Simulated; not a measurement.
**H2O3 (trioxidane) at r2SCAN0/STO-3G**

Aim: the electronic atomisation energy of H2O3 (trioxidane) at r2SCAN0/STO-3G, from 3 runs. 

The results are computed with an electronic-structure code.

29 further runs of the same task are left out: 1 that didn't finish, 28 set aside as unsound or not needed.

### Step 1. The molecule

H2O3 has 5 atoms, charge 0, and is taken as a singlet. As SMILES, `OOO`. The coordinates come from a GFN2-xTB relaxation. This is a higher conformer, about 11 kJ/mol above the lowest found by a separate search.

Bond lengths: O1–O2 1.390 Å, O2–O3 1.391 Å, O1–H4 0.972 Å, O3–H5 0.972 Å. Angles: O1–O2–O3 110.7°, O2–O1–H4 106.7°, O2–O3–H5 106.5°.

### Step 2. A single-point energy at r2SCAN0/STO-3G

File run.yaml:

```yaml
basis:
  gaussian: {orbitals: STO-3G}
crystal:
  periodic: [false, false, false]
  atoms:
    - {symbol: O, position_ang: [-0.984020, -0.692710, -0.137760]}
    - {symbol: O, position_ang: [-0.127030, -0.049090, 0.747210]}
    - {symbol: O, position_ang: [1.176430, -0.056790, 0.262120]}
    - {symbol: H, position_ang: [-1.378730, -0.001520, -0.695970]}
    - {symbol: H, position_ang: [1.313340, 0.800110, -0.175600]}
hamiltonian: {xc: {name: r2SCAN0}}
accuracy: high
```

Command:

```console
$ dft run run.yaml --threads 1 --pin off --max-ram 2610MiB --events-out events.jsonl --progress --plain --runs-dir runs
```

The program printed:

```text
Warning: RAYON_NUM_THREADS=1 ignored (pool sized by the plan → 1); use --threads N
Functional definition: r2SCAN0
  name "r2SCAN0"
  parameter a = 0.25
  parameter k0 = 0.174
  parameter k1 = 0.065
  parameter a1 = 4.9479
  exchange = (1 - a)*r2scan_x(k0 = k0, k1 = k1, a1 = a1) + a*exact_x
  correlation = r2scan_c
297 factors; integrals over basis functions are off by at most 2.6e-8 eV
mean field evaluation 1: about -6081.0243 eV, gradient 1.3e1 eV
mean field evaluation 2: about -6081.2941 eV, gradient 1.1e1 eV
mean field evaluation 4: about -6081.6385 eV, gradient 2.1e-1 eV
mean field evaluation 8: about -6081.6460 eV, gradient 3.0e-3 eV
mean field evaluation 16: about -6081.6460 eV, gradient 1.1e-7 eV
mean field -6081.64604608 eV, -223.4963699057 hartree, gradient 1.1e-8 eV, S^2 0.000000; 0 other end points of the search recorded, 0 dependent functions left out
reference -6081.64604631 eV, -223.4963699142 hartree; 13, 13 occupied and 4, 4 virtual orbitals, 297 factors
Total energy: -6081.64604631 eV, -223.4963699142 hartree
```

Wall time 3.3 s (1 thread of Intel Xeon Platinum 8259CL at 2.50GHz (Skylake/Cascade Lake), shared host); peak memory 0.15 GiB.

### Step 3. The H atom, same level

File job.yaml:

```yaml
crystal:
  periodic: [false, false, false]
  atoms:
    - {symbol: H, position_ang: [0.000000, 0.000000, 0.000000]}
basis:
  gaussian: {orbitals: STO-3G}
magnetization: {spin_polarized: true, initial_magnetization: 1}
hamiltonian: {xc: {name: r2SCAN0}}
accuracy: high
```

Run the same way, it converges to -0.46649 Eh (log not shown).

### Step 4. The O atom

File job.yaml:

```yaml
crystal:
  periodic: [false, false, false]
  atoms:
    - symbol: O
      position_ang: [0.000000, 0.000000, 0.000000]
basis:
  gaussian:
    orbitals: STO-3G
magnetization:
  spin_polarized: true
  initial_magnetization: 2
hamiltonian:
  xc: {name: r2SCAN0}
accuracy: high
```

Run the same way, it converges to -74.02298 Eh (log not shown).

### Step 5. Summary of results

At r2SCAN0/STO-3G:

```
                     quantity          value
       molecule: total energy  -223.49637 Eh
         H atom: total energy    -0.46649 Eh
                 H atom: ⟨S²⟩          0.750
         O atom: total energy   -74.02298 Eh
                 O atom: ⟨S²⟩          2.000
electronic atomisation energy      13.454 eV
```

In words: Taking the molecule apart into free atoms costs 13.45 eV (310 kcal/mol), before zero-point energy and without spin-orbit coupling. In a minimal basis such a difference can be off by several eV, whatever the method.
